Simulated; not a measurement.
# BH4NSiTe: rigid scan of one bond length, by script

How does the energy of BH4NSiTe change as one bond is stretched? Aim: a rigid scan of one bond length, for BH4NSiTe, run from a script. SMILES: [TeH]B1N[SiH2]1.

Computed with an electronic-structure code, driven from Python. Level of theory: Hartree-Fock/def2-SVP.

**1. The structure**

Bond lengths: Te1–B2 2.147 Å, B2–N3 1.507 Å, B2–Si4 1.992 Å, N3–Si4 1.658 Å, Te1–H5 1.766 Å, N3–H6 1.073 Å, Si4–H7 1.490 Å, Si4–H8 1.483 Å. Angles: Te1–B2–N3 151.0°, Te1–B2–Si4 154.4°, N3–B2–Si4 54.5°, B2–Te1–H5 91.6°, B2–N3–Si4 77.8°, B2–N3–H6 106.5°, Si4–N3–H6 107.9°, B2–Si4–N3 47.7°, B2–Si4–H7 108.0°, B2–Si4–H8 107.1°, N3–Si4–H7 118.3°, N3–Si4–H8 116.3°, H7–Si4–H8 125.5°.

The script holds or builds the structure itself.

**2. The code**

bh4nsite_scan.py reads:

```python
# -*- coding: utf-8 -*-
import dft as az
from ase import Atoms
import matplotlib.pyplot as plt
import numpy as np

params = {
    "basis_set": "def2-SVP",
    "xc": "hf",
}

atoms = Atoms(["Te", "B", "N", "Si", "H", "H", "H", "H"], positions=[
    (-1.148, 2.4072, -0.0837),
    (-0.0346, 0.573, 0.0001),
    (1.2724, -0.1766, -0.0137),
    (0.1754, -1.3917, 0.2514),
    (-1.3576, 2.2576, -1.8311),
    (1.757, 0.0389, 0.9185),
    (-0.1895, -1.7187, 1.659),
    (-0.3828, -2.0468, -0.9563),
])
molecule = az.Crystal.molecule_from_ase(atoms)

symbols = [site.symbol for site in molecule.cartesian_sites]
start = np.array([site.position_ang for site in molecule.cartesian_sites])
axis = (start[0] - start[1]) / np.linalg.norm(start[0] - start[1])
moving = [0, 4]
lengths, energies = [1.83, 1.98, 2.15, 2.36, 2.68, 3.22, 3.87, 4.72], []
for length in lengths:
    xyz = start.copy()
    xyz[moving] += (length - np.linalg.norm(start[0] - start[1])) * axis
    point = az.Crystal.molecule()
    for symbol, place in zip(symbols, xyz):
        point = point.atom(symbol, place.tolist())
    job = (
        point.calculation()
        .basis(gaussian=params["basis_set"])
        .functional(params["xc"])
        .spin("collinear")
    )
    data = job.run(threads=1, backend="cpu").report
    energies.append(data["free_energy_ev"])
    print(f"r = {length:6.3f} A  E = {energies[-1]:.5f} eV  <S^2> = {abs(data['mean_field']['state']['spin_squared']):.3f}")

print("energy above the lowest point (eV):", [round(e - min(energies), 3) for e in energies])
plt.figure(figsize=(4.5, 3))
plt.plot(lengths, np.array(energies) - min(energies), "o-")
plt.xlabel("bond length (A)")
plt.ylabel("E - E(min) (eV)")
plt.tight_layout()
plt.savefig("scan.png", dpi=100)
```

**3. The calls as engine input**

The package turns the script's settings into the engine's input (first run):

```yaml
crystal:
  periodic: [false, false, false]
  atoms:
    - { symbol: Te, position_ang: [-0.9834686130658759, 2.13615323341605, -0.07131655269886869] }
    - { symbol: B, position_ang: [-0.0346, 0.573, 0.0001] }
    - { symbol: "N", position_ang: [1.2724, -0.1766, -0.0137] }
    - { symbol: Si, position_ang: [0.1754, -1.3917, 0.2514] }
    - { symbol: H, position_ang: [-1.1930686130658759, 1.9865532334160496, -1.8187165526988687] }
    - { symbol: H, position_ang: [1.757, 0.0389, 0.9185] }
    - { symbol: H, position_ang: [-0.1895, -1.7187, 1.659] }
    - { symbol: H, position_ang: [-0.3828, -2.0468, -0.9563] }
basis:
  gaussian:
    orbitals: def2-SVP
hamiltonian:
  xc: hf
magnetization:
  spin_polarized: true
```

**4. Launch**

Command:

```bash
python bh4nsite_scan.py
```

Output:

```text
r =  1.830 A  E = -17335.85741 eV  <S^2> = 0.000
r =  1.980 A  E = -17337.02573 eV  <S^2> = 0.000
r =  2.150 A  E = -17337.48953 eV  <S^2> = 0.000
r =  2.360 A  E = -17337.39827 eV  <S^2> = 0.000
r =  2.680 A  E = -17336.70744 eV  <S^2> = 0.083
r =  3.220 A  E = -17336.13722 eV  <S^2> = 0.855
r =  3.870 A  E = -17336.01636 eV  <S^2> = 1.026
r =  4.720 A  E = -17335.98161 eV  <S^2> = 1.062
energy above the lowest point (eV): [1.632, 0.464, 0.0, 0.091, 0.782, 1.352, 1.473, 1.508]
```

It took 84 s on 1 thread of Arm Neoverse V1, shared host; peak memory 0.42 GiB.

**5. Inputs of later runs**

The engine's inputs for some of the other runs:

Run 3, against run 1:

```diff
@@ -4 +4 @@
-    - { symbol: Te, position_ang: [-0.9834686130658759, 2.13615323341605, -0.07131655269886869] }
+    - { symbol: Te, position_ang: [-1.1493909934926956, 2.4094915037401674, -0.08380469306151239] }
@@ -8 +8 @@
-    - { symbol: H, position_ang: [-1.1930686130658759, 1.9865532334160496, -1.8187165526988687] }
+    - { symbol: H, position_ang: [-1.3589909934926956, 2.2598915037401675, -1.8312046930615122] }
```

Run 6, against run 1:

```diff
@@ -4 +4 @@
-    - { symbol: Te, position_ang: [-0.9834686130658759, 2.13615323341605, -0.07131655269886869] }
+    - { symbol: Te, position_ang: [-1.7041939530448746, 3.3234663451364375, -0.1255619123991023] }
@@ -8 +8 @@
-    - { symbol: H, position_ang: [-1.1930686130658759, 1.9865532334160496, -1.8187165526988687] }
+    - { symbol: H, position_ang: [-1.9137939530448747, 3.173866345136437, -1.8729619123991021] }
```

Run 7, against run 1:

```diff
@@ -4 +4 @@
-    - { symbol: Te, position_ang: [-0.9834686130658759, 2.13615323341605, -0.07131655269886869] }
+    - { symbol: Te, position_ang: [-2.0412237882868522, 3.878684706732302, -0.15092844751072232] }
@@ -8 +8 @@
-    - { symbol: H, position_ang: [-1.1930686130658759, 1.9865532334160496, -1.8187165526988687] }
+    - { symbol: H, position_ang: [-2.2508237882868523, 3.729084706732302, -1.8983284475107223] }
```

**6. Run by run**

The 8 runs, in the order started:

```
run  distance (Å)  energy from run 3 (eV)  <S²>  SCF cycles  CPU time (s)
  1          1.83                  1.6321  0.00         160           8.5
  2          1.98                  0.4638  0.00          95           5.6
  3          2.15                  0.0000  0.00          71           4.9
  4          2.36                  0.0913  0.00          73           4.6
  5          2.68                  0.7821  0.08         192            11
  6          3.22                  1.3523  0.85         220            13
  7          3.87                  1.4732  1.03         346            18
  8          4.72                  1.5079  1.06         409            18
```

**7. Outcome**

| quantity | value |
| --- | --- |
| runs compared | 8 |
| range of energy | 1.632 eV |
| lowest point, distance (Å) | 2.15 |

**Reading.** The curve has its lowest point inside the range, at 2.15. The ends stand 1.63 and 1.51 eV above it. The distance scanned is the script's pair 1, 0. <S²> moves from 0.00 to 1.06: along the scan the mean field breaks spin symmetry. Caveats:
- The rest of the molecule is held rigid at a force-field or estimated start geometry, and the basis set is modest; single-reference methods fail as a bond breaks.
- def2 sets replace the cores of elements past krypton by effective core potentials.
